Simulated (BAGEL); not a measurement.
# PBE0/cc-pVDZ (density fitting with qzvpp-jkfit) run of CHFGaN (SMILES N#[C][GaH][F])

What is the energy change on altering one bond length of CHFGaN at PBE0/cc-pVDZ (density fitting with qzvpp-jkfit)? 

The results are computed with BAGEL 1.2.2.

4 further runs of the same task are left out: 4 that didn't finish.

## (1) The structure to begin with

The species is CHFGaN (5 atoms), meant as a singlet with charge 0. SMILES: `N#[C][GaH][F]`. Geometry: relaxed at PBE0-D4/def2-TZVP.

Bond lengths: N1–C2 1.152 Å, C2–Ga3 1.931 Å, Ga3–F4 1.741 Å, Ga3–H5 1.539 Å. Angles: N1–C2–Ga3 177.5°, C2–Ga3–F4 112.3°, C2–Ga3–H5 127.5°, F4–Ga3–H5 120.2°.

## (2) The energy at PBE0/cc-pVDZ (density fitting with qzvpp-jkfit)

The input, job.json:

```json
{ "bagel" : [

{
  "title" : "molecule",
  "basis" : "cc-pvdz.json",
  "df_basis" : "qzvpp-jkfit",
  "angstrom" : true,
  "geometry" : [
    { "atom" : "N", "xyz" : [       1.214000,      -1.657200,       1.266000 ] },
    { "atom" : "C", "xyz" : [       0.641000,      -0.864700,       0.656300 ] },
    { "atom" : "Ga", "xyz" : [      -0.259700,       0.519000,      -0.345500 ] },
    { "atom" : "F", "xyz" : [      -1.724700,      -0.053500,      -1.092600 ] },
    { "atom" : "H", "xyz" : [       0.179200,       1.982700,      -0.525600 ] }
  ]
},

{ "title" : "ks", "xc_func" : "pbe0", "charge" : 0 },

{ "title" : "print", "file" : "orbitals.molden", "orbitals" : true }

]}
```

The basis set cc-pVDZ is read from a file made from the Basis Set Exchange's data (not shown).

Started as:

```sh
$ BAGEL_NUM_THREADS=1 BAGEL job.json > job.out
```

The log of the run:

```text
* using 1 threads per process

  ===============================================================
  ===============================================================

  *** Geometry ***

  { "atom" : "N", "xyz" : [      2.294128,     -3.131654,      2.392393 ] },
  { "atom" : "C", "xyz" : [      1.211314,     -1.634046,      1.240227 ] },
  { "atom" : "Ga", "xyz" : [     -0.490762,      0.980768,     -0.652900 ] },
  { "atom" : "F", "xyz" : [     -3.259211,     -0.101100,     -2.064715 ] },
  { "atom" : "H", "xyz" : [      0.338639,      3.746760,     -0.993240 ] },

  Number of auxiliary basis functions:      513

  Since a DF basis is specified, we compute 2- and 3-index integrals:
    o Being stored without compression. Storage requirement is 0.022 GB

  Number of basis functions:       74
  Number of electrons      :       54

    * METHOD: MOLECULE                             0.20

  *** Kohn-Sham DFT ***

    * Removing 7259 points whose weight is below 1.00e-10
    * Grid points: 67271

  === Nuclear Repulsion ===
   224.0305036451

       - DIIS with orbital gradients will be used.

  === KS iteration (pbe0 / cc-pvdz.json) ===
      0      -2082.91462313          0.12161137           0.23
      1      -1914.83703647          0.22374512           0.22
      2      -2021.61000129          0.15787233           0.27
      3      -2087.86810210          0.12191889           0.28
      4      -2084.97271181          0.15529726           0.28
      5      -2110.97576422          0.10505184           0.27
      6      -2113.18116863          0.09394006           0.27
      7      -2091.86052569          0.22819436           0.27
      8      -2116.88439735          0.03591868           0.27
      9      -2106.30549688          0.11430136           0.27
     10      -2117.52152700          0.02105119           0.27
     11      -2117.61239729          0.01296889           0.27
     12      -2117.68963283          0.00137673           0.27
     13      -2117.69013708          0.00088551           0.27
     14      -2117.69060908          0.00009014           0.23
     15      -2117.69061275          0.00002541           0.21
     16      -2117.69061316          0.00000438           0.21
     17      -2117.69061317          0.00000262           0.21
     18      -2117.69061317          0.00000040           0.21
     19      -2117.69061317          0.00000008           0.21
     20      -2117.69061317          0.00000004           0.21
     21      -2117.69061317          0.00000001           0.21
     22      -2117.69061317          0.00000001           0.22
    * SCF iteration converged.

    * Permanent dipole moment:
           (   -0.086985,    -1.187351,     0.316000) a.u.

    * METHOD: KS                                   5.96

    * METHOD: PRINT                                0.01

  ===============================================================
```

Wall time 6.3 s (1 thread of Intel Xeon 6975P-C (Granite Rapids), shared host); peak memory 0.29 GiB.

## (3) The distorted shape at the same level

The input, input.json:

```json
{ "bagel": [

{
  "title": "molecule",
  "basis": "cc-pvdz.json",
  "df_basis": "qzvpp-jkfit",
  "angstrom": "true",
  "geometry": [
    { "atom": "N", "xyz": [       1.148155,      -1.876790,       1.293019 ] },
    { "atom": "C", "xyz": [       0.575155,      -1.084290,       0.683319 ] },
    { "atom": "Ga", "xyz": [      -0.325545,       0.299410,      -0.318481 ] },
    { "atom": "F", "xyz": [      -1.790545,      -0.273090,      -1.065581 ] },
    { "atom": "H", "xyz": [       0.179200,       1.982700,      -0.525600 ] }
  ]
},

{
  "title": "ks",
  "xc_func": "pbe0"
},

{
  "title": "print",
  "file": "orbitals.molden",
  "orbitals": "true"
}

]}
```

The basis set cc-pVDZ is read from a file made from the Basis Set Exchange's data (not shown).

Started as:

```sh
$ BAGEL_NUM_THREADS=1 BAGEL input.json > input.out
```

The log of the run:

```text
* using 1 threads per process

  ===============================================================
  ===============================================================

  *** Geometry ***

  { "atom" : "N", "xyz" : [      2.169698,     -3.546619,      2.443452 ] },
  { "atom" : "C", "xyz" : [      1.086885,     -2.049011,      1.291286 ] },
  { "atom" : "Ga", "xyz" : [     -0.615191,      0.565803,     -0.601842 ] },
  { "atom" : "F", "xyz" : [     -3.383640,     -0.516065,     -2.013656 ] },
  { "atom" : "H", "xyz" : [      0.338639,      3.746760,     -0.993240 ] },

  Number of auxiliary basis functions:      513

  Since a DF basis is specified, we compute 2- and 3-index integrals:
    o Being stored without compression. Storage requirement is 0.022 GB

  Number of basis functions:       74
  Number of electrons      :       54

    * METHOD: MOLECULE                             0.29

  *** Kohn-Sham DFT ***

    * Removing 7101 points whose weight is below 1.00e-10
    * Grid points: 67429

  === Nuclear Repulsion ===
   222.4302195395

       - DIIS with orbital gradients will be used.

  === KS iteration (pbe0 / cc-pvdz.json) ===
      0      -2082.81533593          0.12168137           0.41
      1      -1915.35677395          0.22027569           0.40
      2      -2020.41674240          0.15714788           0.41
      3      -2088.89612914          0.12719105           0.39
      4      -2093.03042978          0.15934049           0.32
      5      -2115.11274897          0.06087550           0.29
      6      -2116.62871002          0.05301827           0.29
      7      -2111.71457843          0.09669419           0.29
      8      -2117.56940990          0.01504289           0.29
      9      -2117.57918625          0.01589782           0.29
     10      -2117.67519915          0.00283816           0.29
     11      -2117.67941647          0.00041306           0.29
     12      -2117.67951700          0.00014933           0.30
     13      -2117.67953038          0.00003601           0.29
     14      -2117.67953098          0.00000824           0.31
     15      -2117.67953101          0.00000505           0.29
     16      -2117.67953102          0.00000106           0.29
     17      -2117.67953102          0.00000042           0.28
     18      -2117.67953102          0.00000015           0.28
     19      -2117.67953103          0.00000006           0.30
     20      -2117.67953103          0.00000003           0.28
     21      -2117.67953103          0.00000001           0.28
    * SCF iteration converged.

    * Permanent dipole moment:
           (   -0.070482,    -1.081005,     0.293196) a.u.

    * METHOD: KS                                   7.22

    * METHOD: PRINT                                0.01

  ===============================================================
```

Run time: 7.8 s. Hardware: 1 thread of Intel Xeon 6975P-C (Granite Rapids), shared host; peak memory 0.29 GiB.

## (4) Results

Level: PBE0/cc-pVDZ (density fitting with qzvpp-jkfit).

| quantity | value |
| --- | --- |
| first shape: total energy | -2117.69061 Eh |
| first shape: dipole moment | 3.13 D |
| first shape: HOMO energy | -9.97 eV |
| first shape: LUMO energy | -2.43 eV |
| first shape: HOMO–LUMO gap | 7.54 eV |
| distorted shape: total energy | -2117.67953 Eh |
| distorted shape: dipole moment | 2.85 D |
| distorted shape: HOMO energy | -9.76 eV |
| distorted shape: LUMO energy | -2.46 eV |
| distorted shape: HOMO–LUMO gap | 7.30 eV |
| energy change with the Ga3–H5 bond stretched from 1.539 to 1.770 Å | 0.302 eV |

What this shows: With the Ga3–H5 bond stretched from 1.539 to 1.770 Å the energy rises by 0.30 eV (7.0 kcal/mol). The first shape isn't relaxed at this level, so the change isn't measured from a minimum.
